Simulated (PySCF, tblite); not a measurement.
# C₃H₁₀B₂NO radical: geometry, infrared bands and EPR parameters

What infrared bands and EPR parameters should C₃H₁₀B₂NO radical (`BCC[N]BOC`) show?

Programs: tblite 0.8.0 and PySCF 2.14.0, with density-fitted response routines of our own. Each step states its level of theory. These are calculated values for one molecule in the gas phase, unless marked as measured. Atoms count from 0, in the outputs and in this text.

### 1 Starting geometry

17 atoms, charge 0, multiplicity 2; geometry from: force field or distance geometry start.

Bonds of the start (Å): B0–C1 1.60, C1–C2 1.52, C2–N3 1.47, N3–B4 1.54, B4–O5 1.48, O5–C6 1.41, B0–H7 1.19, B0–H8 1.18, C1–H9 1.12, C1–H10 1.10, C2–H11 1.11, C2–H12 1.12, B4–H13 1.17, C6–H14 1.11, C6–H15 1.10, C6–H16 1.12.

### 2 Optimising the geometry with GFN2-xTB

Job settings and geometry (Å):

```
{"job": {"kind": "relax", "xc": "GFN2-xTB", "basis": "xTB"}, "charge": 0, "multiplicity": 2}
B      3.134000     0.536700     0.144500
C      2.027400    -0.419600    -0.508000
C      0.701000    -0.302000     0.226600
N     -0.276800    -1.192500    -0.408800
B     -1.632700    -1.077400     0.303100
O     -2.823000    -0.662500    -0.473700
C     -2.938200     0.741100    -0.390100
H      2.959400     1.713100     0.159300
H      4.119700     0.086000     0.609300
H      2.391800    -1.473000    -0.428200
H      1.906300    -0.156800    -1.570700
H      0.824200    -0.571800     1.298000
H      0.330300     0.756900     0.159400
H     -1.734400    -1.356100     1.436900
H     -3.846200     1.054100    -0.949100
H     -2.071800     1.255100    -0.842800
H     -3.078100     1.080700     0.669700
```

The run is started by

```console
OMP_NUM_THREADS=1 python probes_run.py task.json out
```

The driver reads the jobs from task.json and runs them one after another.

**Question.** This job is followed by: GFN2-xTB harmonic vibrations, gas phase; UKS B3LYP, pcH-1 on B C H N O, non-relativistic, mean-field spin-orbit, GIAO. What will the session give for the following? strongest single infrared mode (GFN2-xTB); zero-point energy (GFN2-xTB); g(iso) (B3LYP); ⟨S²⟩; largest a(iso) (averaged by class); surface potential, least and greatest.

**Answer**, as computed:

```
                                 quantity                  value
strongest single infrared mode (GFN2-xTB)  1187 cm⁻¹, 212 km/mol
             zero-point energy (GFN2-xTB)          81.6 kcal/mol
                           g(iso) (B3LYP)                2.00496
                                     ⟨S²⟩     0.755 (exact 0.75)
       largest a(iso) (averaged by class)   1H on H13, 201.3 MHz
    surface potential, least and greatest     -1.59 V and 1.54 V
```

**Reading.** Relaxing lowered the energy by 1.764 eV in 137 steps; the close pair that moved most is N3–B4, from 1.536 to 1.349 Å. No mode is imaginary among the 45: a minimum at this level. The strongest single mode, at 1187 cm⁻¹, is spread over many atoms; the largest shares are those of O5, B4. Unscaled tight-binding wavenumbers are off by several per cent, some by more. Its intensities can rank the bands wrongly. Most of the unpaired spin sits on N3 (0.85 e). The isotropic g lies 2.6 ppt above the free-electron value.

Wall-clock times with 17 atoms in the input: PySCF, 65 s, on one thread of Arm Neoverse V1. Time covers all that its run computed. The hosts were shared, so the times are rough.
